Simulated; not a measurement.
# RbLuSe₂: a line through an energy map

One line of a two-coordinate grid on RbLuSe2 (R-3m, No. 166; 4 atoms in the cell): c/a of the conventional cell is varied, at volume per atom = 26.41 Å³.

Computed with an electronic-structure code (DFT PBE, scalar-relativistic, plane waves, PAW, unless a step's input says otherwise).

40 further runs of the same task are left out: 40 set aside as unsound or not needed.

**1. The system as given**

The structure is trigonal, space group R-3m (No. 166). The conventional cell has a = 4.169 Å, b = 4.169 Å, c = 23.929 Å, α = 90.00°, β = 90.00°, γ = 120.00°. Rb (site symmetry -3m) has 6 Se at 3.44 Å as nearest neighbours. Lu (site symmetry -3m) is surrounded by 6 Se at 2.86 Å. Se (site symmetry 3m) has 3 Lu at 2.86 Å and 3 Rb at 3.44 Å as nearest neighbours.

Coordinates:

```
CELL_PARAMETERS angstrom
2.08444 1.20345 7.97639
-2.08444 1.20345 7.97639
0.00000 -2.40690 7.97639
ATOMIC_POSITIONS crystal
Rb 0.50000 0.50000 0.50000
Lu 0.00000 0.00000 0.00000
Se 0.26915 0.26915 0.26915
Se 0.73085 0.73085 0.73085
```

It is the result of an earlier relaxation at this level (volume 30.01 Å³/atom; gap on the mesh: 2.02 eV).

**2. Plan of the line**

The energy is mapped over volume and the cell's shape.

- volume per atom: 9 values from 26.41 to 33.62 Å³
- c/a of the conventional cell: 9 values from 5.298 to 6.219

Nothing else is relaxed (fractional coordinates fixed). Energies count from the relaxed crystal. Points are written as (first, second).

**3. The run at (26.41 Å³, 5.298)**

Input file input.yaml:

```yaml
crystal:
  lattice:
    - [2.0515944627, 1.1844886153, 7.2458213234]
    - [-2.0515944627, 1.1844886153, 7.2458213234]
    - [0.0, -2.3689772306, 7.2458213234]
  atoms:
    - { symbol: Rb, position: [0.5, 0.5, 0.5] }
    - { symbol: Lu, position: [0.0, 0.0, 0.0] }
    - { symbol: Se, position: [0.2691517632, 0.2691517632, 0.2691517632] }
    - { symbol: Se, position: [0.7308482368, 0.7308482368, 0.7308482368] }
basis:
  ecutwfc: 420
kpoints:
  mp_grid: { grid: [9, 9, 9] }
hamiltonian:
  xc: pbe
scf:
  occupations: { method: gaussian, width: 0.05 }
output:
  forces: true
  stress: true
  eigenvalues: true
```

The run is started by

```
$ dft run input.yaml --threads 4 --pin off --max-ram 10240MiB --backend cpu --events-out ev --progress --plain --runs-dir out
```

The program printed, shortened:

```text
Warning: RAYON_NUM_THREADS=4 ignored (pool sized by the plan → 4); use --threads N
[...]
Pseudopotentials: kind: paw
Pseudopotential: Rb, paw, valence charge 9, recommended cutoff 420 eV (normal), Rb.paw
Pseudopotential: Lu, paw, valence charge 25, recommended cutoff 420 eV (normal), Lu.paw
Pseudopotential: Se, paw, valence charge 16, recommended cutoff 420 eV (normal), Se.paw
Functional definition: PBE
[...]
Crystal: 4 atoms, lattice volume = 105.648 Å³
Basis set: ecut = 420 eV, 2029 PW (Γ), FFT grids on a1−a3, a2−a3, a3, exchange–correlation on 60×60×108 points (8 copies of the dense FFT grid, shifted against one another)
Bands: 40, of which v1, the nominal top of the filled ones, is band 33 counted from 1 (32 counted from 0)
Symmetry: 12 space group operations
Space group: R-3m (ITA 166), of the structure as read, at distance tolerance 4.7e-5 Å
k-points: 85 of 729
[...]
SCF iter   1: F=—  HF=-28944.283352 eV  |F-HF|=—  |Δ(HF+E_count)|=         —  Δρ=8.97e-4  dr2=1.24e-3  ethr=1.77e-3  ⟨swp⟩=7.7  Hψ=15740  notcnv=0  defer=13
[...]
SCF iter   7: F=-28944.282120 eV  HF=-28944.282120 eV  |F-HF|=2.58e-8  |Δ(HF+E_count)|=   5.14e-7  Δρ=6.19e-6  dr2=3.25e-8  ethr=1.52e-10  ⟨swp⟩=11.9  Hψ=22365  notcnv=0
[...]
SCF converged after 7 iterations
Free energy (F): -28944.282120 eV
[...]
E sigma→0 (E₀):  -28944.282120 eV
Fermi energy:    10.035494 eV
[...]
--- Forces (eV/Å), atoms counted from 1 ---
  atom   1  Rb     0.00000000    -0.00000000    -0.00000000
  atom   2  Lu    -0.00000000     0.00000000    -0.00000000
  atom   3  Se     0.00000000     0.00000000    -0.66862242
  atom   4  Se     0.00000000    -0.00000000     0.66862242
[...]
--- Stress (GPa, compression-positive) ---
        6.221754       0.000000       0.000000
        0.000000       6.221754      -0.000000
        0.000000      -0.000000      10.135733
  P = ⅓ Tr σ = 7.5264 GPa (75.264 kbar)
--- Band table (eV; the first three rows and the last of 85) ---
[...]
```

It took 5.5 s on 4 threads of Intel Xeon Platinum 8259CL at 2.50GHz (Skylake/Cascade Lake), shared host; peak memory 0.68 GiB.

Energy on the map's scale: 94 meV/atom.

**4. The run at (26.41 Å³, 5.405)**

input.yaml, as its differences from that of step 3:

```diff
@@ -2,5 +2,5 @@
   lattice:
-    - [2.0515944627, 1.1844886153, 7.2458213234]
-    - [-2.0515944627, 1.1844886153, 7.2458213234]
-    - [0.0, -2.3689772306, 7.2458213234]
+    - [2.0379275444, 1.1765980163, 7.3433322516]
+    - [-2.0379275444, 1.1765980163, 7.3433322516]
+    - [0.0, -2.3531960327, 7.3433322516]
   atoms:
```

The run is started by

```
$ dft run input.yaml --threads 4 --pin off --max-ram 10240MiB --backend cpu --events-out ev --progress --plain --runs-dir out
```

The program printed, shortened:

```text
[...]
SCF converged after 7 iterations
Free energy (F): -28944.313116 eV
[...]
E sigma→0 (E₀):  -28944.313116 eV
Fermi energy:    10.062014 eV
[...]
--- Forces (eV/Å), atoms counted from 1 ---
  atom   1  Rb     0.00000000    -0.00000000    -0.00000000
  atom   2  Lu    -0.00000000     0.00000000    -0.00000000
  atom   3  Se    -0.00000000     0.00000000    -0.68246746
  atom   4  Se     0.00000000    -0.00000000     0.68246746
[...]
--- Stress (GPa, compression-positive) ---
        6.488938       0.000000      -0.000000
        0.000000       6.488938      -0.000000
       -0.000000      -0.000000       9.596778
  P = ⅓ Tr σ = 7.5249 GPa (75.249 kbar)
--- Band table (eV; the first three rows and the last of 85) ---
[...]
```

It took 6 s on 4 threads of Intel Xeon Platinum 8259CL at 2.50GHz (Skylake/Cascade Lake), shared host; peak memory 0.68 GiB.

That is 87 meV/atom from the zero.

**5. Point (26.41 Å³, 5.514)**

input.yaml, as its differences from that of step 4:

```diff
@@ -2,5 +2,5 @@
   lattice:
-    - [2.0379275444, 1.1765980163, 7.3433322516]
-    - [-2.0379275444, 1.1765980163, 7.3433322516]
-    - [0.0, -2.3531960327, 7.3433322516]
+    - [2.0243606346, 1.1687651573, 7.4420895222]
+    - [-2.0243606346, 1.1687651573, 7.4420895222]
+    - [0.0, -2.3375303146, 7.4420895222]
   atoms:
```

The run is started by

```
$ dft run input.yaml --threads 4 --pin off --max-ram 10240MiB --backend cpu --events-out ev --progress --plain --runs-dir out
```

The program printed, shortened:

```text
Warning: RAYON_NUM_THREADS=4 ignored (pool sized by the plan → 4); use --threads N
[...]
[... 5 set-up lines as earlier in the session ...]
[...]
Crystal: 4 atoms, lattice volume = 105.648 Å³
Basis set: ecut = 420 eV, 2059 PW (Γ), FFT grids on a1−a3, a2−a3, a3, exchange–correlation on 60×60×108 points (8 copies of the dense FFT grid, shifted against one another)
Bands: 40, of which v1, the nominal top of the filled ones, is band 33 counted from 1 (32 counted from 0)
[... 2 set-up lines as earlier in the session ...]
k-points: 85 of 729
[...]
SCF iter   1: F=—  HF=-28944.337739 eV  |F-HF|=—  |Δ(HF+E_count)|=         —  Δρ=8.32e-4  dr2=1.11e-3  ethr=1.77e-3  ⟨swp⟩=7.5  Hψ=15535  notcnv=0  defer=25
[...]
SCF iter   7: F=-28944.336686 eV  HF=-28944.336686 eV  |F-HF|=4.22e-8  |Δ(HF+E_count)|=   2.82e-7  Δρ=4.41e-6  dr2=1.99e-8  ethr=1.52e-10  ⟨swp⟩=11.1  Hψ=20590  notcnv=0
[...]
SCF converged after 7 iterations
Free energy (F): -28944.336686 eV
[...]
E sigma→0 (E₀):  -28944.336686 eV
Fermi energy:    10.090403 eV
[...]
--- Forces (eV/Å), atoms counted from 1 ---
  atom   1  Rb     0.00000000    -0.00000000    -0.00000000
  atom   2  Lu    -0.00000000     0.00000000    -0.00000000
  atom   3  Se    -0.00000000    -0.00000000    -0.69284719
  atom   4  Se     0.00000000     0.00000000     0.69284719
[...]
--- Stress (GPa, compression-positive) ---
        6.767803       0.000000      -0.000000
        0.000000       6.767803       0.000000
       -0.000000       0.000000       8.998760
  P = ⅓ Tr σ = 7.5115 GPa (75.115 kbar)
--- Band table (eV; the first three rows and the last of 85) ---
[...]
```

Wall time 5.4 s (4 threads of Intel Xeon Platinum 8259CL at 2.50GHz (Skylake/Cascade Lake), shared host); peak memory 0.68 GiB.

Energy on the map's scale: 81 meV/atom.

**6. Grid point (26.41 Å³, 5.626)**

input.yaml, as its differences from that of step 5:

```diff
@@ -2,5 +2,5 @@
   lattice:
-    - [2.0243606346, 1.1687651573, 7.4420895222]
-    - [-2.0243606346, 1.1687651573, 7.4420895222]
-    - [0.0, -2.3375303146, 7.4420895222]
+    - [2.0108738337, 1.1609785492, 7.542251517]
+    - [-2.0108738337, 1.1609785492, 7.542251517]
+    - [0.0, -2.3219570983, 7.542251517]
   atoms:
```

The run is started by

```
$ dft run input.yaml --threads 4 --pin off --max-ram 10240MiB --backend cpu --events-out ev --progress --plain --runs-dir out
```

The program printed, shortened:

```text
[...]
SCF converged after 7 iterations
Free energy (F): -28944.352226 eV
[...]
E sigma→0 (E₀):  -28944.352226 eV
Fermi energy:    10.120653 eV
[...]
--- Forces (eV/Å), atoms counted from 1 ---
  atom   1  Rb     0.00000000     0.00000000    -0.00000000
  atom   2  Lu    -0.00000000    -0.00000000     0.00000000
  atom   3  Se     0.00000000    -0.00000000    -0.69953144
  atom   4  Se    -0.00000000     0.00000000     0.69953144
[...]
--- Stress (GPa, compression-positive) ---
        7.059615       0.000000       0.000000
        0.000000       7.059615       0.000000
        0.000000       0.000000       8.342593
  P = ⅓ Tr σ = 7.4873 GPa (74.873 kbar)
--- Band table (eV; the first three rows and the last of 85) ---
[...]
```

Wall time 5.1 s (4 threads of Intel Xeon Platinum 8259CL at 2.50GHz (Skylake/Cascade Lake), shared host); peak memory 0.67 GiB.

That is 77 meV/atom from the zero.

**7. Grid point (26.41 Å³, 5.740)**

input.yaml, as its differences from that of step 6:

```diff
@@ -2,5 +2,5 @@
   lattice:
-    - [2.0108738337, 1.1609785492, 7.542251517]
-    - [-2.0108738337, 1.1609785492, 7.542251517]
-    - [0.0, -2.3219570983, 7.542251517]
+    - [1.9974898075, 1.1532512781, 7.6436626785]
+    - [-1.9974898075, 1.1532512781, 7.6436626785]
+    - [0.0, -2.3065025562, 7.6436626785]
   atoms:
```

The run is started by

```
$ dft run input.yaml --threads 4 --pin off --max-ram 10240MiB --backend cpu --events-out ev --progress --plain --runs-dir out
```

The program printed, shortened:

```text
[...]
SCF converged after 7 iterations
Free energy (F): -28944.359096 eV
[...]
E sigma→0 (E₀):  -28944.359096 eV
Fermi energy:    10.152623 eV
[...]
--- Forces (eV/Å), atoms counted from 1 ---
  atom   1  Rb     0.00000000    -0.00000000    -0.00000000
  atom   2  Lu    -0.00000000     0.00000000    -0.00000000
  atom   3  Se     0.00000000    -0.00000000    -0.70221532
  atom   4  Se     0.00000000     0.00000000     0.70221532
[...]
--- Stress (GPa, compression-positive) ---
        7.364517       0.000000       0.000000
        0.000000       7.364517      -0.000000
        0.000000      -0.000000       7.631275
  P = ⅓ Tr σ = 7.4534 GPa (74.534 kbar)
--- Band table (eV; the first three rows and the last of 85) ---
[...]
```

Run time: 5.1 s. Hardware: 4 threads of Intel Xeon Platinum 8259CL at 2.50GHz (Skylake/Cascade Lake), shared host; peak memory 0.68 GiB.

That is 75 meV/atom from the zero.

**8. Grid point (26.41 Å³, 5.856)**

input.yaml, as its differences from that of step 7:

```diff
@@ -2,5 +2,5 @@
   lattice:
-    - [1.9974898075, 1.1532512781, 7.6436626785]
-    - [-1.9974898075, 1.1532512781, 7.6436626785]
-    - [0.0, -2.3065025562, 7.6436626785]
+    - [1.9841842831, 1.14556933, 7.7465199993]
+    - [-1.9841842831, 1.14556933, 7.7465199993]
+    - [0.0, -2.29113866, 7.7465199993]
   atoms:
```

The run is started by

```
$ dft run input.yaml --threads 4 --pin off --max-ram 10240MiB --backend cpu --events-out ev --progress --plain --runs-dir out
```

The program printed, shortened:

```text
Warning: RAYON_NUM_THREADS=4 ignored (pool sized by the plan → 4); use --threads N
[...]
[... 5 set-up lines as earlier in the session ...]
[...]
Crystal: 4 atoms, lattice volume = 105.648 Å³
Basis set: ecut = 420 eV, 2083 PW (Γ), FFT grids on a1−a3, a2−a3, a3, exchange–correlation on 54×54×108 points (8 copies of the dense FFT grid, shifted against one another)
Bands: 40, of which v1, the nominal top of the filled ones, is band 33 counted from 1 (32 counted from 0)
[... 2 set-up lines as earlier in the session ...]
k-points: 85 of 729
[...]
SCF iter   1: F=—  HF=-28944.357856 eV  |F-HF|=—  |Δ(HF+E_count)|=         —  Δρ=7.86e-4  dr2=9.32e-4  ethr=1.77e-3  ⟨swp⟩=7.6  Hψ=15715  notcnv=0  defer=11
[...]
SCF iter   7: F=-28944.356721 eV  HF=-28944.356721 eV  |F-HF|=1.83e-8  |Δ(HF+E_count)|=   2.21e-7  Δρ=3.54e-6  dr2=1.85e-8  ethr=1.52e-10  ⟨swp⟩=11.3  Hψ=20989  notcnv=0
[...]
SCF converged after 7 iterations
Free energy (F): -28944.356721 eV
[...]
E sigma→0 (E₀):  -28944.356721 eV
Fermi energy:    10.186320 eV
[...]
--- Forces (eV/Å), atoms counted from 1 ---
  atom   1  Rb    -0.00000000     0.00000000     0.00000000
  atom   2  Lu    -0.00000000     0.00000000     0.00000000
  atom   3  Se     0.00000000    -0.00000000    -0.70064279
  atom   4  Se     0.00000000     0.00000000     0.70064279
[...]
--- Stress (GPa, compression-positive) ---
        7.683631       0.000000       0.000000
        0.000000       7.683631       0.000000
        0.000000       0.000000       6.865052
  P = ⅓ Tr σ = 7.4108 GPa (74.108 kbar)
--- Band table (eV; the first three rows and the last of 85) ---
[...]
```

Run time: 5.4 s. Hardware: 4 threads of Intel Xeon Platinum 8259CL at 2.50GHz (Skylake/Cascade Lake), shared host; peak memory 0.67 GiB.

On the map this point reads 76 meV/atom.

**9. Point (26.41 Å³, 5.975)**

input.yaml, as its differences from that of step 8:

```diff
@@ -2,5 +2,5 @@
   lattice:
-    - [1.9841842831, 1.14556933, 7.7465199993]
-    - [-1.9841842831, 1.14556933, 7.7465199993]
-    - [0.0, -2.29113866, 7.7465199993]
+    - [1.9709787296, 1.1379451001, 7.8506710772]
+    - [-1.9709787296, 1.1379451001, 7.8506710772]
+    - [0.0, -2.2758902002, 7.8506710772]
   atoms:
```

The run is started by

```
$ dft run input.yaml --threads 4 --pin off --max-ram 10240MiB --backend cpu --events-out ev --progress --plain --runs-dir out
```

The program printed, shortened:

```text
Warning: RAYON_NUM_THREADS=4 ignored (pool sized by the plan → 4); use --threads N
[...]
[... 5 set-up lines as earlier in the session ...]
[...]
Crystal: 4 atoms, lattice volume = 105.648 Å³
Basis set: ecut = 420 eV, 2085 PW (Γ), FFT grids on a1−a3, a2−a3, a3, exchange–correlation on 54×54×120 points (8 copies of the dense FFT grid, shifted against one another)
Bands: 40, of which v1, the nominal top of the filled ones, is band 33 counted from 1 (32 counted from 0)
[... 2 set-up lines as earlier in the session ...]
k-points: 85 of 729
[...]
SCF iter   1: F=—  HF=-28944.345715 eV  |F-HF|=—  |Δ(HF+E_count)|=         —  Δρ=7.91e-4  dr2=8.87e-4  ethr=1.77e-3  ⟨swp⟩=7.7  Hψ=15768  notcnv=0  defer=25
[...]
SCF iter   7: F=-28944.344490 eV  HF=-28944.344490 eV  |F-HF|=9.26e-9  |Δ(HF+E_count)|=   1.58e-7  Δρ=3.14e-6  dr2=1.15e-8  ethr=1.52e-10  ⟨swp⟩=11.1  Hψ=20887  notcnv=0
[...]
SCF converged after 7 iterations
Free energy (F): -28944.344490 eV
[...]
E sigma→0 (E₀):  -28944.344490 eV
Fermi energy:    10.221615 eV
[...]
--- Forces (eV/Å), atoms counted from 1 ---
  atom   1  Rb    -0.00000000     0.00000000     0.00000000
  atom   2  Lu    -0.00000000     0.00000000     0.00000000
  atom   3  Se    -0.00000000    -0.00000000    -0.69452122
  atom   4  Se     0.00000000     0.00000000     0.69452122
[...]
--- Stress (GPa, compression-positive) ---
        8.017188       0.000000       0.000000
        0.000000       8.017188      -0.000000
        0.000000      -0.000000       6.046654
  P = ⅓ Tr σ = 7.3603 GPa (73.603 kbar)
--- Band table (eV; the first three rows and the last of 85) ---
[...]
```

Run time: 5.3 s. Hardware: 4 threads of Intel Xeon Platinum 8259CL at 2.50GHz (Skylake/Cascade Lake), shared host; peak memory 0.67 GiB.

That is 79 meV/atom from the zero.

(Part 1 of 2 ends here.)
